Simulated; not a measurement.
# Cs2Se: the cost of one run

Program: an electronic-structure code. Level of theory: DFT LDA, scalar-relativistic, plane waves, PAW. These are calculated values, not measurements.

**1. Starting point**

The structure is trigonal, space group R-3m (No. 166). The conventional cell has a = 5.978 Å, b = 5.978 Å, c = 14.614 Å, α = 90.00°, β = 90.00°, γ = 120.00°. Cs (site symmetry 3m) has 4 Se at 3.66 Å as nearest neighbours. Se (site symmetry -3m) is surrounded by 8 Cs at 3.66 Å.

Structure file:

```
CELL_PARAMETERS angstrom
2.98895 1.72567 4.87140
-2.98895 1.72567 4.87140
0.00000 -3.45134 4.87140
ATOMIC_POSITIONS crystal
Cs 0.74945 0.74945 0.74945
Cs 0.25055 0.25055 0.25055
Se 0.00000 0.00000 0.00000
```

The structure comes from the Materials Project (structure only).

**2. Probe: one point at the start**

input.yaml reads:

```yaml
crystal:
  lattice:
    - [2.9889463891, 1.7256690024, 4.8714016967]
    - [-2.9889463891, 1.7256690024, 4.8714016967]
    - [0.0, -3.4513380047, 4.8714016967]
  atoms:
    - { symbol: Cs, position: [0.74944988, 0.74944988, 0.74944988] }
    - { symbol: Cs, position: [0.25055012, 0.25055012, 0.25055012] }
    - { symbol: Se, position: [0.0, 0.0, 0.0] }
basis:
  ecutwfc: 420
kpoints:
  mp_grid: { grid: [6, 6, 6] }
hamiltonian:
  xc: lda
scf:
  occupations: { method: gaussian, width: 0.1 }
output:
  forces: true
  stress: true
  eigenvalues: true
```

Run with:

```console
dft run input.yaml --threads 1 --pin off --max-ram 1228MiB --backend cpu --events-out ev --progress --plain --runs-dir out
```

Q: Estimate wall time and peak memory on 1 thread of an Arm CPU, shared host.

About 7.1 s, with a peak of 0.4 GiB.
